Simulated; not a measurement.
# ClFGeHS radical: an energy map over bond length Ge2–Cl4 and angle F1–Ge2–Cl4

Aim: map the energy of ClFGeHS, SMILES [F][Ge]([SH])[Cl], spin multiplicity 2 over two coordinates, and find its wells, ridges and stiffness.

The runs use an electronic-structure code; UKS B3LYP-D4/def2-SVP.

**1. The system as given**

SMILES `[F][Ge]([SH])[Cl]`, 5 atoms, charge 0, spin multiplicity 2.

Atoms are counted from 1 here; the program's logs count them from 0.

Bond lengths: F1–Ge2 1.764 Å, Ge2–S3 2.275 Å, Ge2–Cl4 2.203 Å, S3–H5 1.364 Å. Angles: F1–Ge2–S3 104.2°, F1–Ge2–Cl4 106.6°, S3–Ge2–Cl4 111.1°, Ge2–S3–H5 90.7°.

As a file:

```xyz
5
ClFGeHS
F    -1.1546   -0.8725    1.5930
Ge    0.0304   -0.7627    0.2908
S     0.8444    1.3551    0.4528
Cl   -1.0780   -1.0437   -1.5927
H     1.4078    1.2501   -0.7853
```

This geometry comes from a loose relaxation at PBE in a small basis, which is not shown.

**2. The minimum at this level**

Input file input.yaml:

```yaml
crystal:
  periodic: [false, false, false]
  atoms:
    - { symbol: F, position_ang: [-1.154624, -0.872508, 1.593028] }
    - { symbol: Ge, position_ang: [0.03039, -0.762696, 0.290781] }
    - { symbol: S, position_ang: [0.844381, 1.355136, 0.45279] }
    - { symbol: Cl, position_ang: [-1.078032, -1.043683, -1.592701] }
    - { symbol: H, position_ang: [1.407785, 1.250052, -0.785299] }
magnetization:
  spin_polarized: true
  initial_magnetization: 1
basis:
  gaussian: { orbitals: def2-SVP }
hamiltonian:
  xc: { name: B3LYP }
  dispersion: d4
output:
  forces: true
relax:
  f_tol: 0.003
  max_steps: 120
```

Command:

```sh
> dft run input.yaml --threads 1 --pin off --max-ram 2560MiB --backend cpu --events-out ev --progress --plain --runs-dir out
```

What it wrote (excerpt; [...] marks lines left out):

```text
Warning: RAYON_NUM_THREADS=1 ignored (pool sized by the plan → 1); use --threads N
[...]
Functional definition: B3LYP
[...]
870 factors; integrals over basis functions are off by at most 3.9e-4 eV
[...]
mean field -82596.78042948 eV, -3035.3756946747 hartree, gradient 6.5e-5 eV, S^2 0.754094; 0 other end points of the search recorded, 0 dependent functions left out
[...]
reference -82596.78063346 eV, -3035.3757021711 hartree; 38, 37 occupied and 49, 50 virtual orbitals, 870 factors
relax step   1: F+E_penalty+E_count = -82597.02334892 eV  Δ(F+E_penalty+E_count) = +0.000e0 eV  max|allowed force component| = 2.627e-1 eV/Å  Δτ_max = 0.0000 Å  (30 SCF iters, accepted)
[...]
relax step   3: F+E_penalty+E_count = -82597.02734198 eV  Δ(F+E_penalty+E_count) = -1.500e-3 eV  max|allowed force component| = 3.959e-2 eV/Å  Δτ_max = 0.0148 Å  (30 SCF iters, accepted)
[...]
relax step   5: F+E_penalty+E_count = -82597.02754251 eV  Δ(F+E_penalty+E_count) = -1.590e-5 eV  max|allowed force component| = 7.170e-3 eV/Å  Δτ_max = 0.0019 Å  (23 SCF iters, accepted)
[...]
relax step   7: F+E_penalty+E_count = -82597.02753077 eV  Δ(F+E_penalty+E_count) = +1.802e-5 eV  max|allowed force component| = 3.400e-2 eV/Å  Δτ_max = 0.0072 Å  (29 SCF iters, rejected (line search))
[...]
relax step   9: F+E_penalty+E_count = -82597.02762255 eV  Δ(F+E_penalty+E_count) = -1.858e-5 eV  max|allowed force component| = 3.401e-3 eV/Å  Δτ_max = 0.0052 Å  (27 SCF iters, accepted)
[...]
relax step  10: F+E_penalty+E_count = -82597.02762532 eV  Δ(F+E_penalty+E_count) = -2.772e-6 eV  max|allowed force component| = 8.514e-4 eV/Å  Δτ_max = 0.0022 Å  (24 SCF iters, accepted)
870 factors; integrals over basis functions are off by at most 4.1e-4 eV
mean field -82596.78461626 eV, -3035.3758485362 hartree, gradient 4.5e-5 eV, S^2 0.754010; 1 other end points of the search recorded, 0 dependent functions left out
[...]
reference -82596.78482056 eV, -3035.3758560442 hartree; 38, 37 occupied and 49, 50 virtual orbitals, 870 factors
Total energy: -82597.02782962 eV, -3035.3847864624 hartree
Atom 0 at    -1.143424    -0.866566     1.579427 Å, force     0.000570     0.000310    -0.000059 eV/Å
Atom 1 at     0.027559    -0.764639     0.282143 Å, force    -0.000350     0.000851    -0.000764 eV/Å
Atom 2 at     0.832303     1.352787     0.445782 Å, force     0.000132    -0.000326     0.000084 eV/Å
Atom 3 at    -1.099058    -1.059700    -1.582707 Å, force     0.000047    -0.000470     0.000031 eV/Å
Atom 4 at     1.432520     1.264419    -0.766046 Å, force    -0.000399    -0.000364     0.000707 eV/Å
Dipole moment:     0.472157     0.042868    -0.187167 e Å
```

Run time: 69 s. Hardware: 1 thread of Arm Neoverse V2, shared host; peak memory 0.27 GiB.

Step by step:

```tsv
step	energy from step 1 (eV)	largest force component (eV/Å)
1	0.0000	0.2627
2	-0.0025	0.1292
3	-0.0040	0.0396
4	-0.0042	0.0096
5	-0.0042	0.0072
6	-0.0042	0.0225
7	-0.0042	0.0340
8	-0.0043	0.0073
9	-0.0043	0.0034
10	-0.0043	0.0009
```

Distances of close pairs at the start and the end, largest changes first:

```tsv
bond	before (Å)	after (Å)	change (Å)
F1–Ge2	1.764	1.751	-0.014
S3–H5	1.364	1.355	-0.009
Ge2–Cl4	2.203	2.199	-0.005
Ge2–S3	2.275	2.271	-0.004
```

**3. The grid**

The axes are (1) bond length Ge2–Cl4: 9 values from 1.847 to 2.858 Å; (2) angle F1–Ge2–Cl4: 9 values from 71.1 to 141.1 °.

Nothing else is relaxed (all other coordinates rigid). Energies count from the relaxed molecule at the same level. Points are written as (first, second).

Below, 3 of the grid's runs; all are launched alike.

**4. Point (2.226 Å, 106.1°)**

Input file input.yaml:

```yaml
crystal:
  periodic: [false, false, false]
  atoms:
    - { symbol: F, position_ang: [-1.144306, -0.866756, 1.578615] }
    - { symbol: Ge, position_ang: [0.027559, -0.764639, 0.282143] }
    - { symbol: S, position_ang: [0.832303, 1.352787, 0.445782] }
    - { symbol: Cl, position_ang: [-1.11308, -1.063372, -1.605919] }
    - { symbol: H, position_ang: [1.43252, 1.264419, -0.766046] }
magnetization:
  spin_polarized: true
  initial_magnetization: 1
basis:
  gaussian: { orbitals: def2-SVP }
hamiltonian:
  xc: { name: B3LYP }
  dispersion: d4
output:
  forces: true
```

Command:

```sh
> dft run input.yaml --threads 1 --pin off --max-ram 2560MiB --backend cpu --events-out ev --progress --plain --runs-dir out
```

What it wrote (excerpt; [...] marks lines left out):

```text
Warning: RAYON_NUM_THREADS=1 ignored (pool sized by the plan → 1); use --threads N
[...]
[... 1 set-up line as earlier in the session ...]
[...]
810 factors; integrals over basis functions are off by at most 9.9e-4 eV
[...]
mean field -82596.78087965 eV, -3035.3757112182 hartree, gradient 1.9e-5 eV, S^2 0.754124; 0 other end points of the search recorded, 0 dependent functions left out
[...]
reference -82596.78108439 eV, -3035.3757187421 hartree; 38, 37 occupied and 49, 50 virtual orbitals, 810 factors
Total energy: -82597.02314888 eV, -3035.3846144483 hartree
Atom 0 at    -1.144306    -0.866756     1.578615 Å, force     0.012864     0.001583    -0.010544 eV/Å
Atom 1 at     0.027559    -0.764639     0.282143 Å, force    -0.180005    -0.038596    -0.268306 eV/Å
Atom 2 at     0.832303     1.352787     0.445782 Å, force    -0.003705    -0.006870     0.000165 eV/Å
Atom 3 at    -1.113080    -1.063372    -1.605919 Å, force     0.171137     0.045233     0.279216 eV/Å
Atom 4 at     1.432520     1.264419    -0.766046 Å, force    -0.000291    -0.001349    -0.000531 eV/Å
Dipole moment:     0.488093     0.051660    -0.164537 e Å
```

Wall time 6.5 s (1 thread of Arm Neoverse V2, shared host); peak memory 0.25 GiB.

On the map this point reads 0.0047 eV.

**5. The run at (1.973 Å, 88.6°)**

Input file input.yaml:

```yaml
crystal:
  periodic: [false, false, false]
  atoms:
    - { symbol: F, position_ang: [-1.472533, -0.944422, 1.166417] }
    - { symbol: Ge, position_ang: [0.027559, -0.764639, 0.282143] }
    - { symbol: S, position_ang: [0.832303, 1.352787, 0.445782] }
    - { symbol: Cl, position_ang: [-0.983439, -1.029419, -1.391328] }
    - { symbol: H, position_ang: [1.43252, 1.264419, -0.766046] }
magnetization:
  spin_polarized: true
  initial_magnetization: 1
basis:
  gaussian: { orbitals: def2-SVP }
hamiltonian:
  xc: { name: B3LYP }
  dispersion: d4
output:
  forces: true
```

Command:

```sh
> dft run input.yaml --threads 1 --pin off --max-ram 2560MiB --backend cpu --events-out ev --progress --plain --runs-dir out
```

What it wrote (excerpt; [...] marks lines left out):

```text
Warning: RAYON_NUM_THREADS=1 ignored (pool sized by the plan → 1); use --threads N
[...]
[... 1 set-up line as earlier in the session ...]
[...]
811 factors; integrals over basis functions are off by at most 9.7e-4 eV
[...]
mean field -82595.98737425 eV, -3035.3465504327 hartree, gradient 6.6e-5 eV, S^2 0.753751; 0 other end points of the search recorded, 0 dependent functions left out
[...]
reference -82595.98757674 eV, -3035.3465578742 hartree; 38, 37 occupied and 49, 50 virtual orbitals, 811 factors
Total energy: -82596.23945624 eV, -3035.3558142748 hartree
Atom 0 at    -1.472533    -0.944422     1.166417 Å, force     0.114565     0.189416     1.419278 eV/Å
Atom 1 at     0.027559    -0.764639     0.282143 Å, force     1.694173     0.345205     3.558197 eV/Å
Atom 2 at     0.832303     1.352787     0.445782 Å, force     0.062295     0.255414     0.177701 eV/Å
Atom 3 at    -0.983439    -1.029419    -1.391328 Å, force    -1.856615    -0.729404    -5.158396 eV/Å
Atom 4 at     1.432520     1.264419    -0.766046 Å, force    -0.014418    -0.060630     0.003220 eV/Å
Dipole moment:     0.490698     0.026932    -0.234043 e Å
```

It took 6.2 s on 1 thread of Arm Neoverse V2, shared host; peak memory 0.26 GiB.

Energy on the map's scale: 0.79 eV.

**6. Point (1.847 Å, 97.4°)**

Input file input.yaml:

```yaml
crystal:
  periodic: [false, false, false]
  atoms:
    - { symbol: F, position_ang: [-1.32321, -0.907026, 1.386538] }
    - { symbol: Ge, position_ang: [0.027559, -0.764639, 0.282143] }
    - { symbol: S, position_ang: [0.832303, 1.352787, 0.445782] }
    - { symbol: Cl, position_ang: [-0.918875, -1.01251, -1.284456] }
    - { symbol: H, position_ang: [1.43252, 1.264419, -0.766046] }
magnetization:
  spin_polarized: true
  initial_magnetization: 1
basis:
  gaussian: { orbitals: def2-SVP }
hamiltonian:
  xc: { name: B3LYP }
  dispersion: d4
output:
  forces: true
```

Command:

```sh
> dft run input.yaml --threads 1 --pin off --max-ram 2560MiB --backend cpu --events-out ev --progress --plain --runs-dir out
```

What it wrote (excerpt; [...] marks lines left out):

```text
Warning: RAYON_NUM_THREADS=1 ignored (pool sized by the plan → 1); use --threads N
[...]
[... 1 set-up line as earlier in the session ...]
[...]
811 factors; integrals over basis functions are off by at most 9.7e-4 eV
[...]
mean field -82595.24688734 eV, -3035.3193380406 hartree, gradient 6.4e-5 eV, S^2 0.753241; 0 other end points of the search recorded, 0 dependent functions left out
[...]
reference -82595.24708794 eV, -3035.3193454124 hartree; 38, 37 occupied and 49, 50 virtual orbitals, 811 factors
Total energy: -82595.50256481 eV, -3035.3287340145 hartree
Atom 0 at    -1.323210    -0.907026     1.386538 Å, force     0.024878     0.103952     0.805412 eV/Å
Atom 1 at     0.027559    -0.764639     0.282143 Å, force     5.000693     1.227033     8.551221 eV/Å
Atom 2 at     0.832303     1.352787     0.445782 Å, force     0.092932     0.232721     0.148182 eV/Å
Atom 3 at    -0.918875    -1.012510    -1.284456 Å, force    -5.113096    -1.530892    -9.518221 eV/Å
Atom 4 at     1.432520     1.264419    -0.766046 Å, force    -0.005408    -0.032814     0.013405 eV/Å
Dipole moment:     0.348457    -0.052968    -0.419974 e Å
```

It took 6.2 s on 1 thread of Arm Neoverse V2, shared host; peak memory 0.25 GiB.

Energy on the map's scale: 1.53 eV.

**7. Energy over the grid**

81 points were computed. Energies in eV, from the relaxed molecule at the same level:

| angle F1–Ge2–Cl4 (°) ↓, bond length Ge2–Cl4 (Å) → | 1.847 | 1.973 | 2.100 | 2.226 | 2.353 | 2.479 | 2.605 | 2.732 | 2.858 |
| --- | --- | --- | --- | --- | --- | --- | --- | --- | --- |
| 141.1 | 2.20 | 1.22 | 0.77 | 0.64 | 0.69 | 0.83 | 1.00 | 1.19 | 1.35 |
| 132.4 | 1.88 | 0.91 | 0.48 | 0.38 | 0.45 | 0.62 | 0.81 | 1.02 | 1.20 |
| 123.6 | 1.63 | 0.67 | 0.26 | 0.18 | 0.27 | 0.46 | 0.68 | 0.90 | 1.10 |
| 114.9 | 1.48 | 0.52 | 0.12 | 0.05 | 0.16 | 0.36 | 0.59 | 0.83 | 1.05 |
| 106.1 | 1.43 | 0.47 | 0.07 | 0.00 | 0.12 | 0.33 | 0.57 | 0.82 | 1.05 |
| 97.4 | 1.53 | 0.55 | 0.13 | 0.06 | 0.17 | 0.38 | 0.62 | 0.88 | 1.11 |
| 88.6 | 1.81 | 0.79 | 0.34 | 0.24 | 0.33 | 0.53 | 0.76 | 1.00 | 1.23 |
| 79.9 | 2.40 | 1.29 | 0.77 | 0.60 | 0.64 | 0.80 | 1.00 | 1.22 | 1.42 |
| 71.1 | 3.56 | 2.27 | 1.59 | 1.29 | 1.21 | 1.27 | 1.39 | 1.54 | 1.69 |

The largest force on an atom (eV/Å) at each point:

| angle F1–Ge2–Cl4 (°) ↓, bond length Ge2–Cl4 (Å) → | 1.847 | 1.973 | 2.100 | 2.226 | 2.353 | 2.479 | 2.605 | 2.732 | 2.858 |
| --- | --- | --- | --- | --- | --- | --- | --- | --- | --- |
| 141.1 | 11.6 | 6.2 | 3.1 | 1.6 | 1.2 | 1.3 | 1.5 | 1.4 | 1.3 |
| 132.4 | 11.5 | 6.0 | 2.9 | 1.3 | 1.1 | 1.5 | 1.6 | 1.6 | 1.4 |
| 123.6 | 11.2 | 5.7 | 2.5 | 0.8 | 1.2 | 1.7 | 1.8 | 1.7 | 1.5 |
| 114.9 | 10.9 | 5.3 | 2.0 | 0.4 | 1.3 | 1.8 | 1.9 | 1.8 | 1.6 |
| 106.1 | 10.7 | 5.0 | 1.6 | 0.3 | 1.4 | 1.9 | 2.0 | 1.9 | 1.8 |
| 97.4 | 10.9 | 5.1 | 1.7 | 0.8 | 1.8 | 2.3 | 2.4 | 2.3 | 2.1 |
| 88.6 | 11.4 | 5.5 | 2.1 | 1.3 | 2.2 | 2.7 | 2.7 | 2.6 | 2.4 |
| 79.9 | 12.4 | 6.5 | 3.0 | 1.9 | 2.6 | 3.0 | 3.0 | 2.9 | 2.6 |
| 71.1 | 14.6 | 8.6 | 5.0 | 3.6 | 2.9 | 3.0 | 3.0 | 2.8 | 2.5 |

The dipole moment (D) at each point:

```csv
"angle F1–Ge2–Cl4 (°) ↓, bond length Ge2–Cl4 (Å) →",1.847,1.973,2.100,2.226,2.353,2.479,2.605,2.732,2.858
141.1,3.08,2.47,1.94,1.58,1.48,1.59,1.77,1.90,1.95
132.4,2.97,2.43,1.99,1.75,1.76,1.92,2.12,2.27,2.33
123.6,2.85,2.40,2.08,1.97,2.07,2.28,2.50,2.65,2.71
114.9,2.76,2.40,2.21,2.22,2.39,2.64,2.87,3.04,3.09
106.1,2.68,2.44,2.38,2.49,2.72,3.00,3.25,3.41,3.46
97.4,2.63,2.52,2.57,2.76,3.04,3.34,3.59,3.75,3.78
88.6,2.61,2.61,2.77,3.04,3.35,3.66,3.90,4.04,4.06
79.9,2.59,2.72,2.97,3.29,3.63,3.93,4.16,4.27,4.25
71.1,2.58,2.82,3.13,3.47,3.80,4.07,4.24,4.29,4.22
```

**8. Summary of results**

| quantity | value |
| --- | --- |
| lowest point | (2.226 Å, 106.1°), 0.0047 eV |
| highest computed point | (1.847 Å, 71.1°), 3.55 eV above the lowest |
| largest force on an atom (eV/Å) | 0.3 at (2.226 Å, 106.1°) to 14.6 at (1.847 Å, 71.1°); 0.3 at the lowest point |
| dipole moment (D) | 1.48 at (2.353 Å, 141.1°) to 4.29 at (2.732 Å, 71.1°); 2.49 at the lowest point |
| time for the whole task | 12 min on 1 thread, shared host |

**Reading.** The lowest computed point is at (2.226 Å, 106.1°), 0.0047 eV from the relaxed molecule at the same level. The grid is coarse, so the lowest point of the scanned range may lie between grid points; coordinates that were held can hide deeper minima. The highest computed point, (1.847 Å, 71.1°), lies 3.55 eV above the lowest. Round the minimum the two coordinates are nearly uncoupled.
